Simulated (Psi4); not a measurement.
# BHSBr (SMILES S[B]Br) at USCAN/aug-pcseg-1 (density fitting)

Aim: the vertical doublet–quartet gap of BHSBr at USCAN/aug-pcseg-1 (density fitting), from 2 runs. 

The results are computed with Psi4 1.11.

## Step 1: Starting point

BHSBr: 4 atoms, total charge 0, spin state doublet. SMILES: `S[B]Br`. Geometry: relaxed at PBE0-D4/def2-TZVP.

Bond lengths: S1–B2 1.761 Å, B2–Br3 1.882 Å, S1–H4 1.345 Å. Angles: S1–B2–Br3 124.8°, B2–S1–H4 96.6°.

## Step 2: Energy and forces at USCAN/aug-pcseg-1 (density fitting)

Input file input.dat:

```
memory 1.6 GB

molecule m {
  0 2
  S     -0.702000     0.264600    -0.808500
  B      0.466200    -0.103000     0.457200
  Br     0.566600    -1.738600     1.383500
  H     -0.275300     1.516800    -1.052500
}

set globals {
  reference uks
  scf_type disk_df
}

gradient('scan/aug-pcseg-1')
print_variables()
```

Run with:

```console
psi4 input.dat output.dat -n 1
```

output.dat:

```text
[...]
  Running in c1 symmetry.
[...]
  Nuclear repulsion =  176.893243242164687
[...]
  Multiplicity = 2
[...]
  Nalpha       = 29
  Nbeta        = 28
[...]
    Number of basis functions: 95
[...]
   @DF-UKS iter   1: -2997.53270732875990   -1.26275e+00   7.05367e-03 DIIS/ADIIS
[...]
   @DF-UKS iter  14: -2997.72956113068540   -3.18323e-12   2.70849e-09 DIIS
[...]
   @S^2 Observed:                7.558441877E-01
[...]
    Orbital Energies [Eh]
    ---------------------
    Alpha Occupied:
       1A   -482.252753     2A    -88.541442     3A    -62.329868
       4A    -56.092827     5A    -56.090140     6A    -56.089226
       7A     -8.636916     8A     -7.897739     9A     -6.722395
      10A     -6.458533    11A     -6.451131    12A     -6.449814
      13A     -5.847158    14A     -5.843073    15A     -5.839640
      16A     -2.567269    17A     -2.565212    18A     -2.564294
      19A     -2.558654    20A     -2.558644    21A     -0.776659
      22A     -0.732282    23A     -0.481147    24A     -0.404405
      25A     -0.366820    26A     -0.327739    27A     -0.309130
      28A     -0.277743    29A     -0.198049
    Alpha Virtual:
[...]
  @DF-UKS Final Energy: -2997.72956113068540
   => Energetics <=
    Nuclear Repulsion Energy =            176.8932432421646865
    One-Electron Energy =               -4517.6534349259000010
    Two-Electron Energy =                1464.6999322952401599
    DFT Exchange-Correlation Energy =    -121.6693017421899725
    Empirical Dispersion Energy =           0.0000000000000000
    VV10 Nonlocal Energy =                  0.0000000000000000
    Total Energy =                      -2997.7295611306853971
[...]
 Multipole Moments:
 ------------------------------------------------------------------------------------
     Multipole            Electronic (a.u.)      Nuclear  (a.u.)        Total (a.u.)
 ------------------------------------------------------------------------------------
 L = 1.  Multiply by 2.5417464519 to convert [e a0] to [Debye]
 Dipole X            :          3.5404450           -3.6382113           -0.0977663
 Dipole Y            :         -6.9991584            7.3883733            0.3892149
 Dipole Z            :          6.8351457           -7.1236898           -0.2885441
 Magnitude           :                                                    0.4942714
[...]
  -Total Gradient:
     Atom            X                  Y                   Z
    ------   -----------------  -----------------  -----------------
       1       -0.004009228703    -0.000359455558    -0.003518513674
       2        0.010358293587     0.013620694294     0.002616728479
       3       -0.005144365835     0.059007312431    -0.034821268540
       4       -0.001745735565    -0.005054263709     0.000966600686
[...]
```

Wall time 11 s (1 thread of AMD EPYC 9R45 (Zen 5), shared host); peak memory 0.76 GiB.

## Step 3: The quartet at the same level

Input file job.json:

```json
{
 "schema_name": "qcschema_input",
 "schema_version": 1,
 "molecule": {
  "schema_name": "qcschema_molecule",
  "schema_version": 2,
  "symbols": ["S", "B", "Br", "H"],
  "geometry": [-1.32658774, 0.50002153, -1.52784357, 0.88099032, -0.19464179, 0.86398278, 1.07071882, -3.28547784, 2.61443609, -0.5202416, 2.86633659, -1.98893675],
  "molecular_charge": 0,
  "molecular_multiplicity": 4
 },
 "driver": "gradient",
 "model": {
  "method": "scan",
  "basis": "aug-pcseg-1"
 },
 "keywords": {
  "reference": "uks",
  "scf_type": "disk_df"
 }
}
```

Run with:

```console
psi4 --qcschema job.json -n 1 --memory 1600MB
```

stdout (excerpt; [...] marks lines left out):

```text
[...]
  Running in c1 symmetry.
[...]
  Nuclear repulsion =  176.893243408052740
[...]
  Multiplicity = 4
[...]
  Nalpha       = 30
  Nbeta        = 27
[...]
    Number of basis functions: 95
[...]
   @DF-UKS iter   1: -2997.31930244897967   -1.04934e+00   7.33837e-03 ADIIS/DIIS
[...]
   @DF-UKS iter  15: -2997.56281184824275    3.63798e-12   8.47822e-09 DIIS
[...]
   @S^2 Observed:                3.759893822E+00
[...]
  @DF-UKS Final Energy: -2997.56281184824275
   => Energetics <=
    Nuclear Repulsion Energy =            176.8932434080527401
    One-Electron Energy =               -4516.8912411180135678
    Two-Electron Energy =                1464.1151689073572015
    DFT Exchange-Correlation Energy =    -121.6799830456386928
    Empirical Dispersion Energy =           0.0000000000000000
    VV10 Nonlocal Energy =                  0.0000000000000000
    Total Energy =                      -2997.5628118482427453
[...]
 Multipole Moments:
 ------------------------------------------------------------------------------------
     Multipole            Electronic (a.u.)      Nuclear  (a.u.)        Total (a.u.)
 ------------------------------------------------------------------------------------
 L = 1.  Multiply by 2.5417464519 to convert [e a0] to [Debye]
 Dipole X            :          3.0953583           -3.6382113           -0.5428530
 Dipole Y            :         -6.9465340            7.3883733            0.4418394
 Dipole Z            :          6.3974981           -7.1236898           -0.7261917
 Magnitude           :                                                    1.0085959
[...]
  -Total Gradient:
     Atom            X                  Y                   Z
    ------   -----------------  -----------------  -----------------
       1        0.026898596108    -0.008592677275     0.029206988931
       2       -0.042077391229    -0.016702100547    -0.030322532249
       3       -0.002596512510     0.065744356785    -0.035907502689
       4       -0.001260506107    -0.006535973888     0.002161600855
[...]
```

The result, in JSON:

```text
{
 "driver": "gradient",
 "model": {
  "method": "scan",
  "basis": "aug-pcseg-1"
 },
 "success": true,
 "return_result": [0.02689859610786796, -0.008592677274951638, 0.029206988930709665, -0.042077391228987314, -0.016702100546723206, -0.03032253224851016, -0.002596512509781485, 0.06574435678540849, -0.03590750268885129, -0.0012605061072157447, -0.006535973888380675, 0.0021616008554660275],
 "properties": {
  "calcinfo_nbasis": 95,
  "calcinfo_nmo": 95,
  "calcinfo_nalpha": 30,
  "calcinfo_nbeta": 27,
  "calcinfo_natom": 4,
  "nuclear_repulsion_energy": 176.89324340805274,
  "return_energy": -2997.5628118482427,
  "return_gradient": [0.02689859610786796, -0.008592677274951638, 0.029206988930709665, -0.042077391228987314, -0.016702100546723206, -0.03032253224851016, -0.002596512509781485, 0.06574435678540849, -0.03590750268885129, -0.0012605061072157447, -0.006535973888380675, 0.0021616008554660275],
  "scf_one_electron_energy": -4516.891241118014,
  "scf_two_electron_energy": 1464.1151689073572,
  "scf_xc_energy": -121.67998304563869,
  "scf_dipole_moment": [-0.542853029002349, 0.44183936422942427, -0.7261916706200555],
  "scf_total_energy": -2997.5628118482427,
  "scf_total_gradient": [0.02689859610786796, -0.008592677274951638, 0.029206988930709665, -0.042077391228987314, -0.016702100546723206, -0.03032253224851016, -0.002596512509781485, 0.06574435678540849, -0.03590750268885129, -0.0012605061072157447, -0.006535973888380675, 0.0021616008554660275],
  "scf_iterations": 15
 }
}
```

Run time: 11 s. Hardware: 1 thread of AMD EPYC 9R45 (Zen 5), shared host; peak memory 0.76 GiB.

## Step 4: Results

At USCAN/aug-pcseg-1 (density fitting):

| quantity | value |
| --- | --- |
| doublet: total energy | -2997.72956 Eh |
| doublet: dipole moment | 1.26 D |
| doublet: HOMO energy (highest over α and β) | -5.39 eV |
| doublet: LUMO energy (lowest over α and β) | -2.46 eV |
| doublet: ⟨S²⟩ | 0.756 |
| quartet: total energy | -2997.56281 Eh |
| quartet: dipole moment | 2.56 D |
| quartet: HOMO energy (highest over α and β) | -3.08 eV |
| quartet: ⟨S²⟩ | 3.760 |
| vertical energy of the quartet above the doublet | 4.537 eV |

**Reading.** At this shape the quartet lies 4.54 eV (105 kcal/mol) above the doublet.
